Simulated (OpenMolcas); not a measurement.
**GeH3F (fluorogermane): a chain of runs**

Wanted: the energy (singlet GeH3F, HF/ANO-RCC-MB), then a single-point energy (singlet GeH3F, CASSCF(6,6)/ANO-RCC-VTZP), then the energy (singlet GeH3F, CASPT2(6,6)/ANO-RCC-VTZP), then a single-point energy (doublet GeH3F+, CASPT2(5,6)/ANO-RCC-VTZP) of FGeH3. 

The results are computed with OpenMolcas 26.06.

### Step 1. The system as given

GeH3F has 5 atoms, charge 0, and is taken as a singlet. SMILES: `[F][GeH3]`. The shape is that of a PBE0-D4/def2-TZVP optimisation.

Bond lengths: F1–Ge2 1.742 Å, Ge2–H3 1.533 Å, Ge2–H4 1.533 Å, Ge2–H5 1.533 Å. Angles: F1–Ge2–H3 106.2°, F1–Ge2–H4 106.2°, F1–Ge2–H5 106.3°, H3–Ge2–H4 112.5°, H3–Ge2–H5 112.5°, H4–Ge2–H5 112.5°.

### Step 2. A single-point energy at HF/ANO-RCC-MB (DKH2) (run 1)

The input, step1.inp:

```
* FGeH3 Hartree-Fock
&GATEWAY
Coord
5
angstrom
F       -1.046500       0.474300       1.162200
Ge       0.068200      -0.041600      -0.072800
H        1.331000      -0.512000       0.658600
H       -0.627800      -1.178000      -0.831200
H        0.325100       1.183600      -0.958100
Basis=ANO-RCC-MB
Group=NoSym
&SEWARD
&SCF
PrOrbitals=1 1
```

The run is started by

```sh
$ export MOLCAS_MEM=1860
$ pymolcas step1.inp > step1.log
```

What it wrote:

```text
--- Start Module: gateway ---
[...]
--- Stop Module: gateway /rc=_RC_ALL_IS_WELL_ ---
--- Start Module: seward ---
[...]
      Basis functions           26
--- Stop Module: seward /rc=_RC_ALL_IS_WELL_ ---
[...]
--- Start Module: scf ---
[...]
       Convergence after   8 Iterations
[...]
::    Total SCF energy                              -2198.2209582657
[...]
      Total spin, S                                     0.0000000000
[...]
      Total electronic charge=   44.000000
      Total            charge=   -0.000000
[...]
      Dipole Moment (debye):
      Origin of the operator (angstrom)=   -0.1439    0.0565    0.1622
                   X=  1.5379E+00               Y= -7.1137E-01               Z= -1.7042E+00           Total=  2.4033E+00
      Quadrupole Moment (debye*angstrom):
[...]
--- Stop Module: scf /rc=_RC_ALL_IS_WELL_ ---
[...]
```

Run time: 2.9 s. Hardware: 1 thread of Arm Neoverse V1, shared host; peak memory 0.42 GiB.

### Step 3. The energy at CASSCF(6,6)/ANO-RCC-VTZP (DKH2, RICD fitting) (run 2)

The input, step2.inp:

```
&gateway
coord
5
angstrom
F       -1.046500       0.474300       1.162200
Ge       0.068200      -0.041600      -0.072800
H        1.331000      -0.512000       0.658600
H       -0.627800      -1.178000      -0.831200
H        0.325100       1.183600      -0.958100
basis = ANO-RCC-MB
group = NoSym
&seward
&rasscf
fileorb = $CurrDir/step1.ScfOrb
spin = 1
nactel = 6 0 0
inactive = 19
ras2 = 6
orblisting = Nothing
>>> COPY $Project.RunFile RUNFIL1
>>> COPY $Project.RasOrb INPORB
&gateway
coord
5
angstrom
F       -1.046500       0.474300       1.162200
Ge       0.068200      -0.041600      -0.072800
H        1.331000      -0.512000       0.658600
H       -0.627800      -1.178000      -0.831200
H        0.325100       1.183600      -0.958100
basis = ANO-RCC-VTZP
group = NoSym
ricd
&seward
>>> COPY $Project.RunFile RUNFIL2
&expbas
&rasscf
fileorb = $Project.ExpOrb
spin = 1
nactel = 6 0 0
inactive = 19
ras2 = 6
orblisting = Nothing
orbappear = Compact
```

The run is started by

```sh
$ export MOLCAS_MEM=1860
$ pymolcas step2.inp > step2.log
```

What it wrote:

```text
--- Start Module: gateway ---
[...]
--- Stop Module: gateway /rc=_RC_ALL_IS_WELL_ ---
[...]
      Basis functions           26
[...]
      Number of active orbitals                  6
[...]
      Spin quantum number                      0.0
[...]
      Active orbitals                            6
[...]
      Number of CSFs                           175
[...]
      Number of root(s) required                 1
[...]
      Convergence after 11 iterations
[...]
      printout of CI-coefficients larger than  0.05 for root  1
      energy=   -2198.266380
      conf/sym  111111     Coeff  Weight
             1  222000  -0.97956 0.95954
            13  220020   0.05822 0.00339
            16  220002   0.06429 0.00413
            21  2ud0ud  -0.07003 0.00490
            27  u2d0ud  -0.05936 0.00352
            36  ud2ud0   0.06803 0.00463
[...]
      Natural orbitals and occupation numbers for root  1
      sym 1:   1.967874   1.982861   1.967253   0.023376   0.036866   0.021770
      ************************************************************************************************************************
      *                                                    Final results                                                     *
[...]
::    RASSCF root number  1 Total energy:  -2198.26637989
[...]
      Basis functions          115
[...]
--- Start Module: expbas ---
[...]
--- Stop Module: expbas /rc=_RC_ALL_IS_WELL_ ---
--- Start Module: rasscf ---
[...]
      Convergence after 23 iterations
[...]
      Natural orbitals and occupation numbers for root  1
      sym 1:   1.979849   1.984836   1.975452   0.015112   0.028758   0.015992
      ************************************************************************************************************************
      *                                                    Final results                                                     *
[...]
::    RASSCF root number  1 Total energy:  -2198.42772455
[...]
      Total electronic charge=   44.000000
      Total            charge=   -0.000000
[...]
      Dipole Moment (debye):
      Origin of the operator (angstrom)=   -0.1439    0.0565    0.1622
                   X=  1.5144E+00               Y= -7.7872E-01               Z= -1.6432E+00           Total=  2.3664E+00
      Quadrupole Moment (debye*angstrom):
[...]
--- Stop Module: rasscf /rc=_RC_ALL_IS_WELL_ ---
[...]
```

Wall time 26 s (1 thread of Arm Neoverse V1, shared host); peak memory 0.42 GiB.

Run 3 isn't shown in full; the table further down has it.

### Step 4. The doublet cation: the energy at CASPT2(5,6)/ANO-RCC-VTZP (DKH2, RICD fitting, ipea shift 0.25 Eh, pt2 variant SS) (run 4)

The input, step4.input:

```
&GATEWAY
 Coord
 5
 angstrom
 F       -1.046500       0.474300       1.162200
 Ge       0.068200      -0.041600      -0.072800
 H        1.331000      -0.512000       0.658600
 H       -0.627800      -1.178000      -0.831200
 H        0.325100       1.183600      -0.958100
 Basis = ANO-RCC-VTZP
 Group = NoSym
 RICD

&SEWARD

&RASSCF
 FileOrb = $CurrDir/step2.RasOrb
 Spin = 2
 Nactel = 5 0 0
 Inactive = 19
 Ras2 = 6
 OrbListing = Nothing
 OrbAppear = Compact

&CASPT2
 Imaginary = 0.2
```

The run is started by

```sh
$ export MOLCAS_MEM=1860
$ pymolcas step4.input > step4.log
```

What it wrote:

```text
--- Start Module: gateway ---
[...]
--- Stop Module: gateway /rc=_RC_ALL_IS_WELL_ ---
[...]
      Basis functions          115
[...]
--- Start Module: rasscf ---
[...]
      Number of active orbitals                  6
[...]
      Spin quantum number                      0.5
[...]
      Active orbitals                            6
[...]
      Number of CSFs                           210
[...]
      Number of root(s) required                 1
[...]
      Convergence after 20 iterations
[...]
      printout of CI-coefficients larger than  0.05 for root  1
      energy=   -2197.975209
      conf/sym  111111     Coeff  Weight
             1  22u000  -0.97342 0.94755
            11  u2d0u0  -0.14471 0.02094
            21  02200u   0.05863 0.00344
            26  u2u0d0  -0.08406 0.00707
            49  20u200  -0.08102 0.00656
            70  02u020  -0.07607 0.00579
      Natural orbitals and occupation numbers for root  1
      sym 1:   1.946605   1.978981   1.001659   0.020356   0.046000   0.006399
      ************************************************************************************************************************
      *                                                    Final results                                                     *
[...]
::    RASSCF root number  1 Total energy:  -2197.97520892
[...]
      Total electronic charge=   43.000000
      Total            charge=    1.000000
[...]
      Dipole Moment (debye):
      Origin of the operator (angstrom)=   -0.1439    0.0565    0.1622
                   X=  2.9415E+00               Y= -2.5422E+00               Z= -2.7308E+00           Total=  4.7510E+00
      Center of Charge (angstrom)
[...]
--- Stop Module: rasscf /rc=_RC_ALL_IS_WELL_ ---
[...]
--- Start Module: caspt2 ---
[...]
      E2 (Variational):          -0.3180615787
      Total energy:           -2198.2932704951
[...]
      Reference weight:           0.92808
[...]
::    CASPT2 Root  1     Total energy:  -2198.29327050
[...]
--- Stop Module: caspt2 /rc=_RC_ALL_IS_WELL_ ---
[...]
```

Run time: 25 s. Hardware: 1 thread of Arm Neoverse V1, shared host; peak memory 0.27 GiB.

### Step 5. All runs side by side

```
run                                                                              level  integral approximation      active rule  partner   energy (Eh)  dipole moment (D) of the reference  wall time
  1                                                               HF/ANO-RCC-MB (DKH2)                    none                –     base  -2198.220958                                2.40      2.9 s
  2                                      CASSCF(6,6)/ANO-RCC-VTZP (DKH2, RICD fitting)                    RICD  frontier window     base  -2198.427725                                2.37       26 s
  3  CASPT2(6,6)/ANO-RCC-VTZP (DKH2, RICD fitting, ipea shift 0.25 Eh, pt2 variant SS)                    RICD  frontier window     base  -2198.759714                                2.37       17 s
  4  CASPT2(5,6)/ANO-RCC-VTZP (DKH2, RICD fitting, ipea shift 0.25 Eh, pt2 variant SS)                    RICD  frontier window   cation  -2198.293270                                   –       25 s
```

### Step 6. Results

| quantity | value |
| --- | --- |
| doublet cation: total energy | -2198.29327 Eh |
| vertical ionisation energy (to the doublet cation) | 12.693 eV |

What this shows: Removing an electron at fixed nuclei costs 12.69 eV (1225 kJ/mol). In run 1 the basis is minimal, so the values are rough. All runs together took 71 s, the longest 26 s.
